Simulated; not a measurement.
**FH3OSn: geometry optimisation**

What geometry does FH3OSn take? The task is a geometry optimisation, for FH3OSn. SMILES: [OH][SnH2][F].

All numbers are computed with an electronic-structure code through its Python package. Level of theory: MP2/def2-SVP.

## (1) The structure

Bond lengths: O1–Sn2 1.953 Å, Sn2–F3 1.917 Å, O1–H4 1.021 Å, Sn2–H5 1.760 Å, Sn2–H6 1.757 Å. Angles: O1–Sn2–F3 107.1°, O1–Sn2–H5 109.9°, O1–Sn2–H6 110.7°, F3–Sn2–H5 109.6°, F3–Sn2–H6 110.1°, H5–Sn2–H6 109.4°, Sn2–O1–H4 100.2°.

The script holds or builds the structure itself.

## (2) The script

run_opt.py reads:

```python
import dft as az
from ase import Atoms
import numpy as np

atoms = Atoms(["O", "Sn", "F", "H", "H", "H"], positions=[
    (-1.1281, -0.8209, -0.7393),
    (0.3563, 0.04, 0.1929),
    (1.6446, -1.3256, 0.5827),
    (-1.721, -0.0103, -0.9219),
    (1.0862, 1.2614, -0.8427),
    (-0.1959, 0.7914, 1.6822),
])
geometry = az.Crystal.molecule_from_ase(atoms)

base = geometry.calculation()
base = base.basis(gaussian="def2-SVP")
base = base.correlation("mp2")
symbols = [site.symbol for site in geometry.cartesian_sites]
start = np.array([site.position_ang for site in geometry.cartesian_sites], dtype=float)
summary = base.relax(force_tolerance=0.02).run(threads=1).report
end = np.array(summary["positions_ang"])

print("reference energy %16.6f eV" % summary["reference_energy_ev"])
print("total energy     %16.6f eV" % summary["free_energy_ev"])
print("occupied (up, down):", summary["n_occupied"], " virtual:", summary["n_virtual"], " frozen:", summary["n_frozen"])

print("final positions (A) and the move of each atom")
for symbol, xyz, old in zip(symbols, end, start):
    print(f"{symbol:2s} {xyz[0]:10.5f} {xyz[1]:10.5f} {xyz[2]:10.5f}   {np.linalg.norm(xyz - old):7.4f}")
with open("fh3osn_opt.xyz", "w") as handle:
    handle.write(f"{len(symbols)}\nrelaxed FH3OSn\n")
    handle.writelines(f"{s:2s} {x:11.6f} {y:11.6f} {z:11.6f}\n" for s, (x, y, z) in zip(symbols, end))
```

## (3) The input behind the calls

The package turns the script's settings into the engine's input:

```yaml
crystal:
  periodic: [false, false, false]
  atoms:
    - { symbol: O, position_ang: [-1.1281, -0.8209, -0.7393] }
    - { symbol: Sn, position_ang: [0.3563, 0.04, 0.1929] }
    - { symbol: F, position_ang: [1.6446, -1.3256, 0.5827] }
    - { symbol: H, position_ang: [-1.721, -0.0103, -0.9219] }
    - { symbol: H, position_ang: [1.0862, 1.2614, -0.8427] }
    - { symbol: H, position_ang: [-0.1959, 0.7914, 1.6822] }
basis:
  gaussian:
    orbitals: def2-SVP
correlation:
  method: mp2
relax:
  f_tol: 0.02
```

## (4) Running it

Started as:

```sh
> python run_opt.py
```

The program printed:

```text
reference energy    -10592.517284 eV
total energy        -10606.010288 eV
occupied (up, down): [15, 15]  virtual: [48, 48]  frozen: 6
final positions (A) and the move of each atom
O    -1.44036   -0.32978   -0.42733    0.6603
Sn    0.30910    0.24852    0.28158    0.2315
F     1.43668   -1.33279    0.30448    0.3474
H    -1.39010   -0.68426   -1.32446    0.8519
H     1.09993    1.32777   -0.76305    0.1046
H     0.02686    0.70654    1.88269    0.3115
```

Run time: 42 s. Hardware: 1 thread of Arm Neoverse V1, shared host; peak memory 0.22 GiB.

It wrote fh3osn_opt.xyz:

```xyz
6
relaxed FH3OSn
O    -1.440362   -0.329784   -0.427332
Sn    0.309099    0.248523    0.281578
F     1.436679   -1.332791    0.304479
H    -1.390103   -0.684261   -1.324458
H     1.099930    1.327772   -0.763051
H     0.026857    0.706541    1.882685
```

Lines on the test bed's own set-up are left out of the output.

## (5) What the engine kept of the run

The report of the run holds:

```
                              item         value
                 SCF cycles in all           196
orbitals (without the frozen core)            63
                 total energy (eV)  -10606.01029
```

## (6) Path of the relaxation

Relaxation path:

```
step  energy from step 1 (eV)  largest force component (eV/Å)
   1                   0.0000                          2.0407
   2                  -0.1475                          1.3784
   3                   0.0621                          1.2652
   4                  -0.2212                          0.4236
   5                  -0.2307                          0.1309
   6                  -0.2476                          0.1833
   7                  -0.0894                          3.1838
   8                  -0.2651                          0.2279
   9                  -0.2848                          0.2972
  10                  -0.3147                          0.2141
  11                  -0.3245                          0.2851
  12                  -0.3254                          0.2713
  13                  -0.3347                          0.2459
  14                  -0.3384                          0.0215
  15                  -0.3385                          0.0077
```

Step 1 is the start. Steps 3, 7 were tried and not accepted.

Before: Bond lengths: O1–Sn2 1.953 Å, Sn2–F3 1.917 Å, O1–H4 1.021 Å, Sn2–H5 1.760 Å, Sn2–H6 1.757 Å. Angles: O1–Sn2–F3 107.1°, O1–Sn2–H5 109.9°, O1–Sn2–H6 110.7°, F3–Sn2–H5 109.6°, F3–Sn2–H6 110.1°, H5–Sn2–H6 109.4°, Sn2–O1–H4 100.2°.

After: Bond lengths: O1–Sn2 1.974 Å, Sn2–F3 1.942 Å, O1–H4 0.966 Å, Sn2–H5 1.697 Å, Sn2–H6 1.689 Å. Angles: O1–Sn2–F3 106.3°, O1–Sn2–H5 112.2°, O1–Sn2–H6 105.8°, F3–Sn2–H5 104.7°, F3–Sn2–H6 107.9°, H5–Sn2–H6 119.3°, Sn2–O1–H4 113.3°.

## (7) Summary of results

```
                    quantity           value
                total energy  -10606.0103 eV
               dipole moment          2.34 D
     moves of the relaxation              12
               energy gained        0.338 eV
last largest force component     0.0077 eV/Å
```

The relaxation took 12 moves; the largest shift is 0.852 Å, of atom 4 (H). So large a move can change the bonding: the results belong to the relaxed structure. What to keep in mind:
- The end point is the stationary point reached from this start; no frequency run checks that it is a minimum, and the basis set is modest.
- def2 sets replace the cores of elements past krypton by effective core potentials.
